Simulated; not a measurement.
# Ti4H3: one candidate of a structure search, part 2 of 4

Where does this trial cell of Ti4H3 go when cell and atoms are let free?

DFT PBE, scalar-relativistic, plane waves, PAW. Earlier steps stand in the parts before.

### Step 4. Spin check on a coarse mesh

Input file input.yaml:

```yaml
crystal:
  lattice:
    - [5.5543289251, 0.0, 0.0]
    - [-2.7771644625, 4.8101899501, 0.0]
    - [0.0, 0.0, 4.417909402]
  atoms:
    - { symbol: Ti, position: [0.3333333333, 0.6666666667, 0.0], spin: 1.0 }
    - { symbol: Ti, position: [0.6666666667, 0.3333333333, 0.0], spin: 1.0 }
    - { symbol: Ti, position: [0.0, 0.0, 0.0], spin: 1.0 }
    - { symbol: Ti, position: [0.0, 0.0, 0.5], spin: 1.0 }
    - { symbol: H, position: [0.5, 0.0, 0.0] }
    - { symbol: H, position: [0.0, 0.5, 0.0] }
    - { symbol: H, position: [0.5, 0.5, 0.0] }
basis:
  ecutwfc: 420
kpoints:
  mp_grid: { grid: [6, 6, 4] }
hamiltonian:
  xc: pbe
scf:
  occupations: { method: gaussian, width: 0.1 }
  lower_state_search: "off"
output:
  forces: true
  stress: true
  eigenvalues: true
  populations: true
magnetization:
  spin_polarized: true
```

Launch:

```sh
> dft run input.yaml --threads 1 --pin off --max-ram 2560MiB --backend cpu --events-out ev --progress --plain --runs-dir out
```

Output, shortened:

```text
[...]
SCF converged after 28 iterations
Magnetization: -0.0019 μB (25.4990 up, 25.5010 down)
Absolute magnetization: 0.0019 μB (∫|ρ↑−ρ↓|, with the PAW one-centre terms)
Spin contamination: 0.0000 ħ² per cell (⟨S²⟩ above its minimum at these occupations)
[...]
Free energy (F): -10040.514837 eV
[...]
E sigma→0 (E₀):  -10040.489888 eV
Entropy (-TS):   -0.049898 eV (-7.128 meV/atom)
Fermi energy:    6.688139 eV
[...]
        0.000000       0.000000      -0.001882
  P = ⅓ Tr σ = 0.0368 GPa (0.368 kbar)
--- Band table (eV; the first three rows and the last of 42) ---
[...]
--- Löwdin populations: 7 sites ---
  site symbol       q [e]    m [muB]
     0     Ti     11.5606    -0.0003
     1     Ti     11.5606    -0.0003
     2     Ti     11.7730    -0.0005
     3     Ti     11.7162    -0.0007
     4      H      1.2450    -0.0000
     5      H      1.2450    -0.0000
     6      H      1.2450    -0.0000
  spilling = 0.012835 (of n_electrons = 51.000000)
```

Wall time 13 s (1 thread of Intel Xeon 6975P-C (Granite Rapids), shared host); peak memory 0.47 GiB.

By site:

| atom | Löwdin electrons |
| --- | --- |
| Ti1 | 11.56 |
| Ti2 | 11.56 |
| Ti3 | 11.77 |
| Ti4 | 11.72 |
| H5 | 1.25 |
| H6 | 1.25 |
| H7 | 1.25 |

The Löwdin counts miss 0.65 of the 51 electrons, which the atomic orbitals do not span, so they are no charges.

The same cell is solved with trial moments on Ti. The largest site moment that stays is 0.00 μB and the cell's total 0.00 μB. The workflow keeps spin only above 0.25 μB on a site, so the next run goes without spin.

### Step 5. Relaxation on the finer mesh

The end of the coarse run is made exact in the group found at a tolerance of 0.06 Å and reduced to its primitive cell.

Input file input.yaml:

```yaml
crystal:
  lattice:
    - [5.5543289251, 0.0, 0.0]
    - [-2.7771644625, 4.8101899501, 0.0]
    - [0.0, 0.0, 4.417909402]
  atoms:
    - { symbol: Ti, position: [0.3333333333, 0.6666666667, 0.0] }
    - { symbol: Ti, position: [0.6666666667, 0.3333333333, 0.0] }
    - { symbol: Ti, position: [0.0, 0.0, 0.0] }
    - { symbol: Ti, position: [0.0, 0.0, 0.5] }
    - { symbol: H, position: [0.5, 0.0, 0.0] }
    - { symbol: H, position: [0.0, 0.5, 0.0] }
    - { symbol: H, position: [0.5, 0.5, 0.0] }
basis:
  ecutwfc: 420
kpoints:
  mp_grid: { grid: [12, 12, 8] }
hamiltonian:
  xc: pbe
scf:
  occupations: { method: gaussian, width: 0.1 }
output:
  forces: true
  stress: true
  eigenvalues: true
relax:
  adjacent_minimum: "off"
  f_tol: 0.01
  max_steps: 80
  cell: { stress_tol: 0.05 }
```

Launch:

```sh
> dft run input.yaml --threads 1 --pin off --max-ram 2560MiB --backend cpu --events-out ev --progress --plain --runs-dir out
```

Output:

```text
Warning: RAYON_NUM_THREADS=1 ignored (pool sized by the plan → 1); use --threads N
[... 9 set-up lines as earlier in the session ...]
Crystal: 7 atoms, lattice volume = 118.035 Å³
Basis set: ecut = 420 eV, 2307 PW (Γ), exchange–correlation on 80×80×60 points (8 copies of the dense FFT grid, shifted against one another)
Bands: 33, of which v1, the nominal top of the filled ones, is band 26 counted from 1 (25 counted from 0)
[... 1 set-up line as earlier in the session ...]
Space group: P6/mmm (ITA 191), of the structure as read, at distance tolerance 4.9e-5 Å
k-points: 95 of 1152
[... 8 set-up lines as earlier in the session ...]
SCF iter   1: F=—  HF=-10040.528898 eV  |F-HF|=—  |Δ(HF+E_count)|=         —  Δρ=1.37e-2  dr2=3.66e-1  ethr=1.77e-3  ⟨swp⟩=4.3  Hψ=12392  notcnv=0
preconditioner: auto → Kerker (q_TF=auto, 2.372 Å⁻¹)  [metal: Δε(μ)=0.005 eV  Ē_g=3.292 eV  σ=0.100 eV  W_gap=0.03  n_scr=26 (ndim 8)  ℏωp=14.9 eV  f_vac=0.000  D(μ)=10.16/eV (n_scr^D=136)]
SCF iter   2: F=—  HF=-10040.482557 eV  |F-HF|=—  |Δ(HF+E_count)|=   4.63e-2  Δρ=6.35e-3  dr2=8.43e-2  ethr=7.18e-4  ⟨swp⟩=2.1  Hψ=4424  notcnv=0  defer=160
SCF iter   3: F=—  HF=-10040.472625 eV  |F-HF|=—  |Δ(HF+E_count)|=   9.93e-3  Δρ=2.12e-3  dr2=7.74e-3  ethr=1.65e-4  ⟨swp⟩=2.0  Hψ=3873  notcnv=0  defer=160
SCF iter   4: F=—  HF=-10040.471880 eV  |F-HF|=—  |Δ(HF+E_count)|=   7.46e-4  Δρ=7.32e-4  dr2=5.19e-4  ethr=1.52e-5  ⟨swp⟩=2.0  Hψ=3602  notcnv=0  defer=160
SCF iter   5: F=—  HF=-10040.471921 eV  |F-HF|=—  |Δ(HF+E_count)|=   4.09e-5  Δρ=2.56e-4  dr2=9.00e-5  ethr=1.02e-6  ⟨swp⟩=2.0  Hψ=3727  notcnv=0  defer=160
SCF iter   6: F=—  HF=-10040.472011 eV  |F-HF|=—  |Δ(HF+E_count)|=   8.98e-5  Δρ=6.46e-5  dr2=6.29e-6  ethr=1.76e-7  ⟨swp⟩=2.1  Hψ=3821  notcnv=0  defer=159
SCF iter   7: F=—  HF=-10040.472012 eV  |F-HF|=—  |Δ(HF+E_count)|=   1.38e-6  Δρ=1.87e-5  dr2=6.79e-7  ethr=1.23e-8  ⟨swp⟩=2.0  Hψ=3896  notcnv=0  defer=159
SCF iter   8: F=—  HF=-10040.472012 eV  |F-HF|=—  |Δ(HF+E_count)|=   1.62e-7  Δρ=6.54e-6  dr2=1.15e-7  ethr=1.96e-10  ⟨swp⟩=10.0  Hψ=12669  notcnv=0
SCF iter   9: F=-10040.472012 eV  HF=-10040.472012 eV  |F-HF|=2.06e-9  |Δ(HF+E_count)|=   1.22e-9  Δρ=2.06e-6  dr2=7.27e-9  ethr=1.96e-10  ⟨swp⟩=4.0  Hψ=9006  notcnv=0
SCF 1 converged in 9 iterations: F = -10040.472012 eV  dr2 = 7.27e-9
relax step   1: F+E_penalty+E_count = -10040.47201219 eV  Δ(F+E_penalty+E_count) = +0.000e0 eV  max|allowed force component| = 9.252e-18 eV/Å  Δτ_max = 0.0000 Å  P = -0.541 GPa  Ω = 118.035 Å³  (9 SCF iters, dr2 threshold 1.00e-7 eV, accepted)
Crystal: 7 atoms, lattice volume = 117.296 Å³
[... 2 set-up lines as earlier in the session ...]
iter 1 solved again at ethr=3.36e-5 eV; its pass at ethr=3.10e-3 eV (dr2=1.71e-2 eV) is discarded
SCF iter   1: F=—  HF=-10040.479544 eV  |F-HF|=—  |Δ(HF+E_count)|=         —  Δρ=2.30e-3  dr2=1.73e-2  ethr=3.36e-5  ⟨swp⟩=2.3  Hψ=15287  notcnv=0
preconditioner: auto → Kerker (q_TF=auto, 2.375 Å⁻¹)  [metal: Δε(μ)=0.004 eV  Ē_g=3.253 eV  σ=0.100 eV  W_gap=0.02  n_scr=26 (ndim 8)  ℏωp=14.9 eV  f_vac=0.000  D(μ)=11.22/eV (n_scr^D=136)]
SCF iter   2: F=—  HF=-10040.478553 eV  |F-HF|=—  |Δ(HF+E_count)|=   9.91e-4  Δρ=1.04e-3  dr2=3.87e-3  ethr=3.36e-5  ⟨swp⟩=1.0  Hψ=3140  notcnv=0
SCF iter   3: F=—  HF=-10040.478154 eV  |F-HF|=—  |Δ(HF+E_count)|=   3.99e-4  Δρ=3.67e-4  dr2=2.72e-4  ethr=7.59e-6  ⟨swp⟩=1.8  Hψ=3273  notcnv=0
SCF iter   4: F=—  HF=-10040.478191 eV  |F-HF|=—  |Δ(HF+E_count)|=   3.76e-5  Δρ=1.24e-4  dr2=2.40e-5  ethr=5.33e-7  ⟨swp⟩=2.0  Hψ=3886  notcnv=0
SCF iter   5: F=—  HF=-10040.478189 eV  |F-HF|=—  |Δ(HF+E_count)|=   2.45e-6  Δρ=3.83e-5  dr2=3.86e-6  ethr=4.70e-8  ⟨swp⟩=2.0  Hψ=3743  notcnv=0
SCF iter   6: F=-10040.478189 eV  HF=-10040.478189 eV  |F-HF|=1.42e-7  |Δ(HF+E_count)|=   2.47e-7  Δρ=1.45e-5  dr2=3.91e-7  ethr=1.37e-9  ⟨swp⟩=6.9  Hψ=12495  notcnv=0
SCF 2 converged in 6 iterations: F = -10040.478189 eV  dr2 = 3.91e-7
relax step   2: F+E_penalty+E_count = -10040.47818864 eV  Δ(F+E_penalty+E_count) = -6.176e-3 eV  max|allowed force component| = 2.065e-17 eV/Å  Δτ_max = 0.0000 Å  P = -0.289 GPa  Ω = 117.296 Å³  energy of the carried Pulay correction = +3.552e-4 eV  (6 SCF iters, dr2 threshold 7.00e-7 eV, accepted)
Crystal: 7 atoms, lattice volume = 116.353 Å³
Basis set: ecut = 420 eV, 2283 PW (Γ), exchange–correlation on 80×80×60 points (8 copies of the dense FFT grid, shifted against one another)
iter 1 solved again at ethr=8.23e-5 eV; its pass at ethr=3.10e-3 eV (dr2=4.20e-2 eV) is discarded
SCF iter   1: F=—  HF=-10040.485195 eV  |F-HF|=—  |Δ(HF+E_count)|=         —  Δρ=3.59e-3  dr2=4.23e-2  ethr=8.23e-5  ⟨swp⟩=1.1  Hψ=15424  notcnv=0
preconditioner: auto → Kerker (q_TF=auto, 2.378 Å⁻¹)  [metal: Δε(μ)=0.005 eV  Ē_g=3.267 eV  σ=0.100 eV  W_gap=0.03  n_scr=26 (ndim 8)  ℏωp=15.0 eV  f_vac=0.000  D(μ)=11.24/eV (n_scr^D=148)]
SCF iter   2: F=—  HF=-10040.482753 eV  |F-HF|=—  |Δ(HF+E_count)|=   2.44e-3  Δρ=1.70e-3  dr2=1.03e-2  ethr=8.23e-5  ⟨swp⟩=1.0  Hψ=3137  notcnv=0
SCF iter   3: F=—  HF=-10040.481729 eV  |F-HF|=—  |Δ(HF+E_count)|=   1.02e-3  Δρ=3.99e-4  dr2=2.82e-4  ethr=2.02e-5  ⟨swp⟩=1.8  Hψ=3327  notcnv=0
SCF iter   4: F=—  HF=-10040.481752 eV  |F-HF|=—  |Δ(HF+E_count)|=   2.27e-5  Δρ=1.94e-4  dr2=5.87e-5  ethr=5.52e-7  ⟨swp⟩=2.0  Hψ=3911  notcnv=0
SCF iter   5: F=—  HF=-10040.481747 eV  |F-HF|=—  |Δ(HF+E_count)|=   4.83e-6  Δρ=4.79e-5  dr2=5.63e-6  ethr=1.15e-7  ⟨swp⟩=2.0  Hψ=3664  notcnv=0
SCF iter   6: F=—  HF=-10040.481747 eV  |F-HF|=—  |Δ(HF+E_count)|=   2.40e-7  Δρ=1.96e-5  dr2=7.30e-7  ethr=1.37e-9  ⟨swp⟩=7.4  Hψ=12940  notcnv=0
SCF iter   7: F=-10040.481746 eV  HF=-10040.481746 eV  |F-HF|=8.35e-8  |Δ(HF+E_count)|=   3.08e-8  Δρ=8.38e-6  dr2=1.60e-7  ethr=1.37e-9  ⟨swp⟩=5.1  Hψ=11346  notcnv=0
SCF 3 converged in 7 iterations: F = -10040.481746 eV  dr2 = 1.60e-7
relax step   3: F+E_penalty+E_count = -10040.48174641 eV  Δ(F+E_penalty+E_count) = -3.558e-3 eV  max|allowed force component| = 1.041e-17 eV/Å  Δτ_max = 0.0000 Å  P = +0.024 GPa  Ω = 116.353 Å³  energy of the carried Pulay correction = +8.159e-4 eV  (7 SCF iters, dr2 threshold 7.00e-7 eV, accepted)
Crystal: 7 atoms, lattice volume = 116.427 Å³
iter 1 solved again at ethr=5.42e-7 eV; its pass at ethr=3.10e-3 eV (dr2=2.76e-4 eV) is discarded
SCF iter   1: F=—  HF=-10040.481715 eV  |F-HF|=—  |Δ(HF+E_count)|=         —  Δρ=2.93e-4  dr2=2.81e-4  ethr=5.42e-7  ⟨swp⟩=2.6  Hψ=15948  notcnv=0
preconditioner: auto → Kerker (q_TF=auto, 2.378 Å⁻¹)  [metal: Δε(μ)=0.001 eV  Ē_g=3.259 eV  σ=0.100 eV  W_gap=0.00  n_scr=26 (ndim 8)  ℏωp=15.0 eV  f_vac=0.000  D(μ)=10.95/eV (n_scr^D=136)]
SCF iter   2: F=—  HF=-10040.481708 eV  |F-HF|=—  |Δ(HF+E_count)|=   6.96e-6  Δρ=1.36e-4  dr2=6.51e-5  ethr=5.42e-7  ⟨swp⟩=1.0  Hψ=3139  notcnv=0
SCF iter   3: F=—  HF=-10040.481740 eV  |F-HF|=—  |Δ(HF+E_count)|=   3.14e-5  Δρ=3.40e-5  dr2=2.07e-6  ethr=1.28e-7  ⟨swp⟩=1.7  Hψ=3285  notcnv=0
SCF iter   4: F=—  HF=-10040.481733 eV  |F-HF|=—  |Δ(HF+E_count)|=   7.07e-6  Δρ=1.59e-5  dr2=3.84e-7  ethr=4.07e-9  ⟨swp⟩=2.0  Hψ=3930  notcnv=0
SCF iter   5: F=—  HF=-10040.481732 eV  |F-HF|=—  |Δ(HF+E_count)|=   3.39e-8  Δρ=4.06e-6  dr2=3.38e-8  ethr=7.53e-10  ⟨swp⟩=2.0  Hψ=3820  notcnv=0
SCF iter   6: F=-10040.481732 eV  HF=-10040.481732 eV  |F-HF|=6.95e-10  |Δ(HF+E_count)|=   1.68e-9  Δρ=1.28e-6  dr2=2.68e-9  ethr=3.42e-11  ⟨swp⟩=4.3  Hψ=9372  notcnv=0
SCF 4 converged in 6 iterations: F = -10040.481732 eV  dr2 = 2.68e-9
relax step   4: F+E_penalty+E_count = -10040.48173249 eV  Δ(F+E_penalty+E_count) = +1.392e-5 eV  max|allowed force component| = 1.024e-17 eV/Å  Δτ_max = 0.0000 Å  P = -0.001 GPa  Ω = 116.427 Å³  energy of the carried Pulay correction = +7.795e-4 eV  (6 SCF iters, dr2 threshold 1.74e-8 eV, accepted)
Initial wavefunctions: pseudopotential atomic-orbital guess (no wavefunctions were taken with the density)
iter 1 solved again at ethr=1.88e-7 eV; its pass at ethr=3.10e-3 eV (dr2=9.56e-5 eV) is discarded
SCF iter   1: F=—  HF=-10040.480935 eV  |F-HF|=—  |Δ(HF+E_count)|=         —  Δρ=3.74e-5  dr2=1.80e-7  ethr=1.88e-7  ⟨swp⟩=3.5  Hψ=20391  notcnv=0
preconditioner: auto → Kerker (q_TF=auto, 2.378 Å⁻¹)  [metal: Δε(μ)=0.001 eV  Ē_g=3.259 eV  σ=0.100 eV  W_gap=0.00  n_scr=26 (ndim 8)  ℏωp=15.0 eV  f_vac=0.000  D(μ)=10.97/eV (n_scr^D=136)]
SCF iter   2: F=—  HF=-10040.480977 eV  |F-HF|=—  |Δ(HF+E_count)|=   4.22e-5  Δρ=1.96e-5  dr2=5.11e-8  ethr=3.53e-10  ⟨swp⟩=2.5  Hψ=5461  notcnv=0
SCF iter   3: F=—  HF=-10040.480978 eV  |F-HF|=—  |Δ(HF+E_count)|=   3.21e-7  Δρ=2.51e-6  dr2=4.29e-9  ethr=1.00e-10  ⟨swp⟩=2.0  Hψ=4055  notcnv=0
SCF iter   4: F=—  HF=-10040.480978 eV  |F-HF|=—  |Δ(HF+E_count)|=   3.55e-9  Δρ=6.11e-7  dr2=5.92e-10  ethr=8.41e-12  ⟨swp⟩=2.0  Hψ=4046  notcnv=0
SCF iter   5: F=—  HF=-10040.480978 eV  |F-HF|=—  |Δ(HF+E_count)|=  1.13e-10  Δρ=3.07e-7  dr2=2.28e-10  ethr=1.16e-12  ⟨swp⟩=2.0  Hψ=3680  notcnv=0
SCF iter   6: F=-10040.480978 eV  HF=-10040.480978 eV  |F-HF|=9.09e-12  |Δ(HF+E_count)|=  2.18e-11  Δρ=1.20e-7  dr2=2.47e-11  ethr=1.00e-12  ⟨swp⟩=3.2  Hψ=10339  notcnv=0
SCF 5 converged in 6 iterations: F = -10040.480978 eV  dr2 = 2.47e-11
relax step   5: F+E_penalty+E_count = -10040.48097766 eV  Δ(F+E_penalty+E_count) = +7.548e-4 eV  max|allowed force component| = 1.470e-17 eV/Å  Δτ_max = 0.0000 Å  P = -0.002 GPa  Ω = 116.427 Å³  stress off target by 7.10e-3 GPa  SCF on the basis re-selected at this cell (its energy is not comparable with the rows above)  (6 SCF iters)
basis re-selected at this cell: Δ(F+E_penalty+E_count) = +7.548e-4 eV, ΔP = -0.001 GPa vs the last step (what re-selecting the basis moved, of the pressure what is left beyond the Pulay correction that the steps carried, after the strain that the cell walked since its last selection, with what the two solves' SCF thresholds leave and, on support functions, any second-order correction that the steps lacked; it is no measure of the basis error at this ecutwfc). This SCF's stress stands 7.10e-3 GPa from its target on what of the cell is left free (relax.cell.stress_tol is 5.00e-2 GPa) and its largest allowed force component is 1.47e-17 eV/Å (relax.f_tol is 1.00e-2 eV/Å): within both
SCF converged after 6 iterations
Free energy (F): -10040.480978 eV
Harris-Foulkes:  -10040.480978 eV  (|F-HF|=9.09e-12)
Internal energy: -10040.426138 eV  (E = F + TS)
E sigma→0 (E₀):  -10040.453558 eV
Entropy (-TS):   -0.054840 eV (-7.834 meV/atom)
Fermi energy:    6.815310 eV
--- Per-component energies (eV) ---
  E_band       = -945.841658
  E_kinetic    = 1133.783648
  E_local      = -5080.942442  (includes V_loc(G=0)·N_el)
  E_nonlocal   = 44.494128
  E_hartree    = 2083.412975
  E_xc         = -413.081615
  E_vxc        = -517.584464  (∫ρ·V_xc dr)
  E_paw        = -4196.520070  (= ΣΔE_a)
  E_vpaw       = -692.415119  (= ΣTr[D̂ρ^β])
  E_aug_tail   = -0.003475  (compensation charges beyond the density's cutoff)
  E_ewald      = -3611.569288
  E_smearing   = -0.054840  (= −TS)
  E_closure    = 0.000000  (closes the sum)
  Σ components = -10040.480978   (vs F -10040.480978, Δ=0.00e0)
--- Forces (eV/Å), atoms counted from 1 ---
  atom   1  Ti     0.00000000    -0.00000000     0.00000000
  atom   2  Ti    -0.00000000     0.00000000     0.00000000
  atom   3  Ti    -0.00000000     0.00000000     0.00000000
  atom   4  Ti     0.00000000    -0.00000000     0.00000000
  atom   5  H     -0.00000000     0.00000000     0.00000000
  atom   6  H      0.00000000    -0.00000000     0.00000000
  atom   7  H      0.00000000    -0.00000000     0.00000000
  max |Σ_I F_I| component: 2.31e-18 eV/Å
--- Stress (GPa, compression-positive) ---
        0.000613      -0.000000       0.000000
       -0.000000       0.000613       0.000000
        0.000000       0.000000      -0.007096
  P = ⅓ Tr σ = -0.0020 GPa (-0.020 kbar)
--- Band table (eV; the first three rows and the last of 95) ---
  k-point 0: bands = ["-50.3337", "-50.3050", "-50.1257", "-49.3201", "-27.6540", "-26.7737", "-26.7537", "-26.6241", "-26.6241", "-26.4707", "-26.4707", "-26.3639", "-26.3639", "-25.7944", "-25.7944", "-24.2133", "-0.1215", "2.3272", "2.3272", "4.8705", "5.3068", "5.3068", "5.6102", "6.2990", "6.2990", "6.9404", "6.9404", "7.3508", "7.3508", "7.6179", "8.3921", "8.3921", "8.9168"]
  k-point 1: bands = ["-50.3336", "-50.3050", "-50.1008", "-49.3492", "-27.5353", "-26.7742", "-26.7541", "-26.6240", "-26.6240", "-26.4678", "-26.4678", "-26.3518", "-26.3518", "-25.8110", "-25.8110", "-24.3598", "-0.0733", "2.3440", "2.3440", "5.0918", "5.4127", "5.4127", "5.6472", "6.3307", "6.3307", "6.8756", "6.8756", "7.3916", "7.3916", "7.7047", "8.3664", "8.3664", "8.8679"]
  k-point 2: bands = ["-50.3335", "-50.3050", "-50.0310", "-49.4290", "-27.1940", "-26.7752", "-26.7551", "-26.6239", "-26.6239", "-26.4624", "-26.4624", "-26.3166", "-26.3166", "-25.8552", "-25.8552", "-24.7676", "0.0478", "2.3856", "2.3856", "5.3071", "5.6832", "5.6832", "6.1595", "6.4408", "6.4408", "6.7258", "6.7258", "7.4989", "7.4989", "7.9276", "8.3092", "8.3092", "8.5147"]
  k-point 94: bands = ["-50.3190", "-50.3190", "-49.8757", "-49.5985", "-26.7670", "-26.7670", "-26.6348", "-26.5427", "-26.5427", "-26.4389", "-26.2458", "-26.2458", "-26.1230", "-25.9384", "-25.9384", "-25.9301", "1.3796", "1.3796", "2.4606", "5.4151", "5.7759", "5.9031", "5.9031", "6.5872", "6.5872", "7.7472", "7.7472", "7.9187", "7.9187", "8.3269", "8.3833", "8.3833", "8.4849"]
--- Relaxed structure (4 steps of the walk, 4 accepted, 1 SCFs on fresh bases) ---
  F+E_penalty+E_count = -10040.48097766 eV   max|allowed force component| = 1.470e-17 eV/Å   (the final SCF, on the basis selected at the relaxed cell)
  cell:  # Å, volume = 116.4273 Å³
    - [5.557476671189052, -2.888378837045863e-11, 0.0]
    - [-2.778738335569512, 4.812915978203539, 0.0]
    - [0.0, 0.0, 4.352800640868914]
  atoms:
    - { symbol: Ti, position: [0.3333333333333333, 0.6666666666666667, 0.0] }
    - { symbol: Ti, position: [0.6666666666666667, 0.3333333333333333, 0.0] }
    - { symbol: Ti, position: [-3.5619949797839387e-35, -1.3847965932242597e-36, 0.0] }
    - { symbol: Ti, position: [-2.448370064716955e-35, 1.3663869441710748e-35, 0.5] }
    - { symbol: H, position: [0.5, -4.0389678347315804e-28, 0.0] }
    - { symbol: H, position: [2.7755575615628914e-17, 0.5, 0.0] }
    - { symbol: H, position: [0.5, 0.5000000000000001, 0.0] }
```

Wall time 49 s (1 thread of Intel Xeon 6975P-C (Granite Rapids), shared host); peak memory 0.6 GiB.

Relaxation path:

```csv
step,energy from step 1 (eV/cell),largest force component (eV/Å),pressure (GPa),volume (Å³)
1,0.0000,0.0000,-0.54,118.03
2,-0.0062,0.0000,-0.29,117.30
3,-0.0097,0.0000,0.02,116.35
4,-0.0097,0.0000,0.00,116.43
5,-0.0090,0.0000,0.00,116.43
```

Step 1 is the start. Step 5 repeats the geometry before it on a plane-wave basis chosen anew for that cell, so its energy need not be comparable with the rows above.

|  | before | after | change |
| --- | --- | --- | --- |
| a (Å) | 5.554 | 5.557 | +0.1 % |
| b (Å) | 5.554 | 5.557 | +0.1 % |
| c (Å) | 4.418 | 4.353 | -1.5 % |
| volume (Å³/atom) | 16.86 | 16.63 | -1.4 % |
| shortest distance (Å) | 1.603 | 1.604 | +0.1 % |
| space group (0.01 Å) | P6/mmm | P6/mmm | same |

The run keeps the 24 symmetry operations of the start, so it could not have lowered the symmetry.

[end of part 2 of 4]
